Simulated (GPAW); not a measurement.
# ZnGaP (P-6m2) in GPAW: a series of runs, part 2 of 3

GPAW 26.7.0.

### Step 3. Relaxation of cell and atoms, PBEsol+D3(BJ)

Contents of run.py:

```python
from ase.calculators.mixing import SumCalculator
from ase.filters import FrechetCellFilter
from ase.io import read, write
from ase.optimize import BFGS
from dftd3.ase import DFTD3
from gpaw import GPAW, PW, setup_paths

setup_paths.insert(0, '.')

atoms = read('POSCAR')

calc = GPAW(mode=PW(600),
            xc='PBEsol',
            kpts={'size': (8, 8, 6), 'gamma': True},
            occupations={'name': 'fermi-dirac', 'width': 0.05},
            nbands=20,
            convergence={'density': 1e-05, 'forces': 0.0001},
            maxiter=150,
            txt='gpaw.txt')
atoms.calc = SumCalculator([calc, DFTD3(method='pbesol', damping='d3bj')])
opt = BFGS(FrechetCellFilter(atoms), trajectory='relax.traj', logfile='-')
done = opt.run(fmax=0.02, steps=60)
calc.write('gs.gpw')
write('result.traj', atoms)
print('Converged:', done)
print('Cell:', atoms.cell.cellpar().round(4))
print('Volume:', round(atoms.get_volume(), 4))
print(atoms.get_scaled_positions().round(5))
```

Contents of POSCAR:

```
ZnGaP
1.0
    4.0159417060      0.0000000000      0.0000000000
   -2.0079708530      3.4779075375      0.0000000000
    0.0000000000      0.0000000000      4.4042000000
Zn Ga P
1 1 1
Direct
    0.0000000000      0.0000000000      0.5000000000
    0.6666666667      0.3333333333      0.0000000000
    0.3333333333      0.6666666667      0.5000000000
```

Potentials or basis: PAW data sets generated in the run's folder for this functional, pw.

On the command line:

```
gpaw-setup -f PBEsol Ga P Zn
OMP_NUM_THREADS=1 python run.py
```

gpaw.txt:

```text
__  _  _
 | _ |_)|_||  |
 |__||  | ||/\| - 26.7.0

Input parameters:
  mode=PW(ecut=600.0),
  convergence={'density': 1e-05, 'forces': 0.0001},
  kpts=MonkhorstPack(size=(8, 8, 6), gamma=True),
  maxiter=150,
  nbands=20,
  occupations=Occupations(name='fermi-dirac', width=0.05),
  xc=XC(name='PBEsol')

Diagonalizing LCAO Hamiltonian
Converting LCAO to pw mode

         P
       Zn

             Ga

Atoms  # Å, Bohr magnetons
|   | symbol |         x |        y |        z |    initial magnetic moments |
|---|--------|-----------|----------|----------|-----------------------------|
| 0 |     Zn |  0.000000 | 0.000000 | 2.202100 | ( 0.0000,  0.0000,  0.0000) |
| 1 |     Ga |  2.007971 | 1.159303 | 0.000000 | ( 0.0000,  0.0000,  0.0000) |
| 2 |      P | -0.000000 | 2.318605 | 2.202100 | ( 0.0000,  0.0000,  0.0000) |

Unit cell  # Å
| periodic |         x |        y |        z |  lengths |     angles |
|----------|-----------|----------|----------|----------|------------|
|      yes |  4.015942 | 0.000000 | 0.000000 | 4.015942 |  90.000000 |
|      yes | -2.007971 | 3.477908 | 0.000000 | 4.015942 |  90.000000 |
|      yes |  0.000000 | 0.000000 | 4.404200 | 4.404200 | 120.000000 |

Number of symmetries: 12
Symmetry operations  # r_c * U_cc + t_c -> r_c
|    | kind |            matrix            |
|----|------|------------------------------|
|  0 |  σ   |  1, 1, 0,  0,-1, 0,  0, 0, 1 |
|  1 |  C2  |  1, 1, 0,  0,-1, 0,  0, 0,-1 |
|  2 |  E   |  1, 0, 0,  0, 1, 0,  0, 0, 1 |
|  3 |  σ   |  1, 0, 0,  0, 1, 0,  0, 0,-1 |
|  4 |  C3  |  0, 1, 0, -1,-1, 0,  0, 0, 1 |
|  5 |  S3  |  0, 1, 0, -1,-1, 0,  0, 0,-1 |
|  6 |  σ   |  0,-1, 0, -1, 0, 0,  0, 0, 1 |
|  7 |  C2  |  0,-1, 0, -1, 0, 0,  0, 0,-1 |
|  8 |  σ   | -1, 0, 0,  1, 1, 0,  0, 0, 1 |
|  9 |  C2  | -1, 0, 0,  1, 1, 0,  0, 0,-1 |
| 10 |  C3  | -1,-1, 0,  1, 0, 0,  0, 0, 1 |
| 11 |  S3  | -1,-1, 0,  1, 0, 0,  0, 0,-1 |
[... 210 lines left out ...]
|         16 |        12.919 |     0.000 |
|         17 |        14.520 |     0.000 |
|        ... |               |           |
|         19 |        14.727 |     0.000 |

No gap
No difference between direct/indirect transitions

Stress tensor  # eV/Ang^3
|        x |        y |        z |
|----------|----------|----------|
| 0.021335 | 0.000000 | 0.000000 |
| 0.000000 | 0.021335 | 0.000000 |
| 0.000000 | 0.000000 | 0.018553 |

Forces  # eV/Ang
|        x |       y |       z |
|----------|---------|---------|
|  0.00000 | 0.00000 | 0.00000 |  # Zn   0
| -0.00000 | 0.00000 | 0.00000 |  # Ga   1
|  0.00000 | 0.00000 | 0.00000 |  # P    2
[... 8 lines left out ...]
Atoms  # Å, Bohr magnetons
|   | symbol |         x |         y |        z |    initial magnetic moments |
|---|--------|-----------|-----------|----------|-----------------------------|
| 0 |     Zn |  0.000000 | -0.000000 | 2.196481 | ( 0.0000,  0.0000,  0.0000) |
| 1 |     Ga |  2.001880 |  1.155786 | 0.000000 | ( 0.0000,  0.0000,  0.0000) |
| 2 |      P | -0.000000 |  2.311572 | 2.196481 | ( 0.0000,  0.0000,  0.0000) |

Unit cell  # Å
| periodic |         x |        y |         z |  lengths |     angles |
|----------|-----------|----------|-----------|----------|------------|
|      yes |  4.003759 | 0.000000 | -0.000000 | 4.003759 |  90.000000 |
|      yes | -2.001880 | 3.467357 |  0.000000 | 4.003759 |  90.000000 |
|      yes | -0.000000 | 0.000000 |  4.392962 | 4.392962 | 120.000000 |

Number of symmetries: 12
Symmetry operations  # r_c * U_cc + t_c -> r_c
|    | kind |            matrix            |
|----|------|------------------------------|
|  0 |  σ   |  1, 1, 0,  0,-1, 0,  0, 0, 1 |
|  1 |  C2  |  1, 1, 0,  0,-1, 0,  0, 0,-1 |
|  2 |  E   |  1, 0, 0,  0, 1, 0,  0, 0, 1 |
|  3 |  σ   |  1, 0, 0,  0, 1, 0,  0, 0,-1 |
|  4 |  C3  |  0, 1, 0, -1,-1, 0,  0, 0, 1 |
|  5 |  S3  |  0, 1, 0, -1,-1, 0,  0, 0,-1 |
|  6 |  σ   |  0,-1, 0, -1, 0, 0,  0, 0, 1 |
|  7 |  C2  |  0,-1, 0, -1, 0, 0,  0, 0,-1 |
|  8 |  σ   | -1, 0, 0,  1, 1, 0,  0, 0, 1 |
|  9 |  C2  | -1, 0, 0,  1, 1, 0,  0, 0,-1 |
| 10 |  C3  | -1,-1, 0,  1, 0, 0,  0, 0, 1 |
| 11 |  S3  | -1,-1, 0,  1, 0, 0,  0, 0,-1 |
[... 238 lines left out ...]
Atoms  # Å, Bohr magnetons
|   | symbol |         x |         y |        z |    initial magnetic moments |
|---|--------|-----------|-----------|----------|-----------------------------|
| 0 |     Zn |  0.000000 | -0.000000 | 2.063057 | ( 0.0000,  0.0000,  0.0000) |
| 1 |     Ga |  1.872772 |  1.081246 | 0.000000 | ( 0.0000,  0.0000,  0.0000) |
| 2 |      P | -0.000000 |  2.162491 | 2.063057 | ( 0.0000,  0.0000,  0.0000) |

Unit cell  # Å
| periodic |         x |        y |         z |  lengths |     angles |
|----------|-----------|----------|-----------|----------|------------|
|      yes |  3.745545 | 0.000000 | -0.000000 | 3.745545 |  90.000000 |
|      yes | -1.872772 | 3.243737 |  0.000000 | 3.745545 |  90.000000 |
|      yes | -0.000000 | 0.000000 |  4.126115 | 4.126115 | 120.000000 |

Number of symmetries: 12
Symmetry operations  # r_c * U_cc + t_c -> r_c
|    | kind |            matrix            |
|----|------|------------------------------|
|  0 |  σ   |  1, 1, 0,  0,-1, 0,  0, 0, 1 |
|  1 |  C2  |  1, 1, 0,  0,-1, 0,  0, 0,-1 |
|  2 |  E   |  1, 0, 0,  0, 1, 0,  0, 0, 1 |
|  3 |  σ   |  1, 0, 0,  0, 1, 0,  0, 0,-1 |
|  4 |  C3  |  0, 1, 0, -1,-1, 0,  0, 0, 1 |
|  5 |  S3  |  0, 1, 0, -1,-1, 0,  0, 0,-1 |
|  6 |  σ   |  0,-1, 0, -1, 0, 0,  0, 0, 1 |
|  7 |  C2  |  0,-1, 0, -1, 0, 0,  0, 0,-1 |
|  8 |  σ   | -1, 0, 0,  1, 1, 0,  0, 0, 1 |
|  9 |  C2  | -1, 0, 0,  1, 1, 0,  0, 0,-1 |
| 10 |  C3  | -1,-1, 0,  1, 0, 0,  0, 0, 1 |
| 11 |  S3  | -1,-1, 0,  1, 0, 0,  0, 0,-1 |
[... 2369 lines left out ...]
Forces  # eV/Ang
|        x |        y |       z |
|----------|----------|---------|
| -0.00000 |  0.00000 | 0.00000 |  # Zn   0
|  0.00000 | -0.00000 | 0.00000 |  # Ga   1
| -0.00000 | -0.00000 | 0.00000 |  # P    2

# Writing to gs.gpw (mode='')
```

stdout:

```text
Step          Energy          fmax
BFGS:    0      -11.284663        0.637997
BFGS:    1      -11.300116        0.603805
BFGS:    2      -11.233242        1.442448
BFGS:    3      -11.387764        0.422980
BFGS:    4      -11.393831        0.355303
BFGS:    5      -11.397419        0.298900
BFGS:    6      -11.404053        0.268446
BFGS:    7      -11.413980        0.264756
BFGS:    8      -11.422058        0.148797
BFGS:    9      -11.424623        0.026645
BFGS:   10      -11.424682        0.003805
Converged: True
Cell: [  3.9305   3.9305   4.0141  90.      90.     120.    ]
Volume: 53.7058
[[0.      1.      0.5    ]
 [0.66667 0.33333 0.     ]
 [0.33333 0.66667 0.5    ]]
```

Wall time 5.4 min (1 thread of Arm Neoverse V1, shared host); peak memory 0.31 GiB.

What came out:

```
Free energy                            : -11.4264 eV
Relaxed volume                         : 17.90 Å³/atom
Relaxed cell                           : a = 3.931 Å, b = 3.931 Å, c = 4.014 Å, α = 90.00°, β = 90.00°, γ = 120.00°
Space group after relaxing (to 0.05 Å) : P-6m2 (No. 187)
Energy gained by relaxing              : 46.7 meV/atom
Ionic steps                            : 11
Pressure after relaxing                : 0.0 GPa
Band gap on the k mesh                 : none (metal or under the smearing width)
Dispersion energy per atom             : -0.311 eV
```

Step by step:
```
step  energy change (eV)  largest force (eV/Å)  pressure (GPa)  volume (Å³)
   1              0.0000                0.0000           -4.72        61.51
   2             -0.0155                0.0000           -4.69        60.99
   3              0.0514                0.0000            9.70        50.13
   4             -0.1031                0.0000           -1.29        56.70
   5             -0.1092                0.0000           -0.28        55.81
   6             -0.1128                0.0000            0.32        55.25
   7             -0.1194                0.0000            0.99        54.50
   8             -0.1293                0.0000            1.39        53.73
   9             -0.1374                0.0000            0.88        53.53
  10             -0.1400                0.0000            0.18        53.64
  11             -0.1400                0.0000            0.03        53.71
```

Final structure:
```
Zn Ga P
1.0
     3.93051    0.00000    0.00000
    -1.96525    3.40392    0.00000
     0.00000    0.00000    4.01415
Zn Ga P
1 1 1
Direct
  0.00000 0.00000 0.50000
  0.66667 0.33333 0.00000
  0.33333 0.66667 0.50000
```

Caveat: the data sets keep Ga 3d, Li 1s and Be 1s frozen, and some such compounds lay over 1.5 % in volume off other programs; the real-space grid changes only in steps as the cell moves; pairwise dispersion overbinds metals, which lowers pressure and volume.

### Step 4. Relaxation of cell and atoms, PBE

Contents of run.py:

```python
from ase.filters import FrechetCellFilter
from ase.io import read, write
from ase.optimize import BFGS
from gpaw import GPAW, PW

atoms = read('POSCAR')

calc = GPAW(mode=PW(600),
            xc='PBE',
            kpts={'size': (8, 8, 6), 'gamma': True},
            occupations={'name': 'fermi-dirac', 'width': 0.05},
            nbands=20,
            convergence={'density': 1e-05, 'forces': 0.0001},
            maxiter=150,
            txt='gpaw.txt')
atoms.calc = calc
opt = BFGS(FrechetCellFilter(atoms), trajectory='relax.traj', logfile='-')
done = opt.run(fmax=0.02, steps=60)
calc.write('gs.gpw')
write('result.traj', atoms)
print('Converged:', done)
print('Cell:', atoms.cell.cellpar().round(4))
print('Volume:', round(atoms.get_volume(), 4))
print(atoms.get_scaled_positions().round(5))
```

POSCAR is that of step 3.

Potentials or basis: GPAW PAW data sets (gpaw-data 1.2.1), pw.

On the command line:

```
OMP_NUM_THREADS=1 python run.py
```

It took 88 s on 1 thread of Arm Neoverse V1, shared host; peak memory 0.26 GiB.

Results (log left out):

| Property | Result |
| --- | --- |
| Free energy | -9.3289 eV |
| Relaxed volume | 20.36 Å³/atom |
| Relaxed cell | a = 4.017 Å, b = 4.017 Å, c = 4.372 Å, α = 90.00°, β = 90.00°, γ = 120.00° |
| Space group after relaxing (to 0.05 Å) | P-6m2 (No. 187) |
| Energy gained by relaxing | 0.1 meV/atom |
| Ionic steps | 3 |
| Pressure after relaxing | 0.1 GPa |
| Band gap on the k mesh | none (metal or under the smearing width) |

The path:
```csv
step,energy change (eV),largest force (eV/Å),pressure (GPa),volume (Å³)
1,0.0000,0.0000,-0.11,61.51
2,0.0000,0.0000,-0.11,61.50
3,-0.0004,0.0000,0.05,61.09
```

Final structure:
```yaml
crystal:
  lattice:
    - [4.01659, 0.00000, 0.00000]
    - [-2.00829, 3.47847, 0.00000]
    - [0.00000, 0.00000, 4.37239]
  atoms:
    - { symbol: Zn, position: [0.00000, 0.00000, 0.50000] }
    - { symbol: Ga, position: [0.66667, 0.33333, 0.00000] }
    - { symbol: P, position: [0.33333, 0.66667, 0.50000] }
```

Levels at points of the mesh, in eV from the Fermi level:
| k point | band 7 | band 8 | band 9 | band 10 | band 11 | band 12 | band 13 | band 14 |
| --- | --- | --- | --- | --- | --- | --- | --- | --- |
| (0.00, 0.00, 0.00) | -3.94 | -2.92 | -0.68 | -0.68 | 2.04 | 2.47 | 2.47 | 5.56 |
| (0.00, 0.00, 0.50) | -7.10 | -0.50 | -0.50 | 0.91 | 1.51 | 4.13 | 4.13 | 4.42 |
| (0.50, 0.50, 0.00) | -6.64 | -2.66 | -2.56 | -0.82 | 1.36 | 1.58 | 2.71 | 4.77 |
| (0.50, 0.50, 0.50) | -5.63 | -4.65 | -3.26 | -2.14 | 1.05 | 1.97 | 2.54 | 6.94 |

Caveat: the data sets keep Ga 3d, Li 1s and Be 1s frozen, and some such compounds lay over 1.5 % in volume off other programs; the real-space grid changes only in steps as the cell moves.

(Continued in part 3 of 3.)
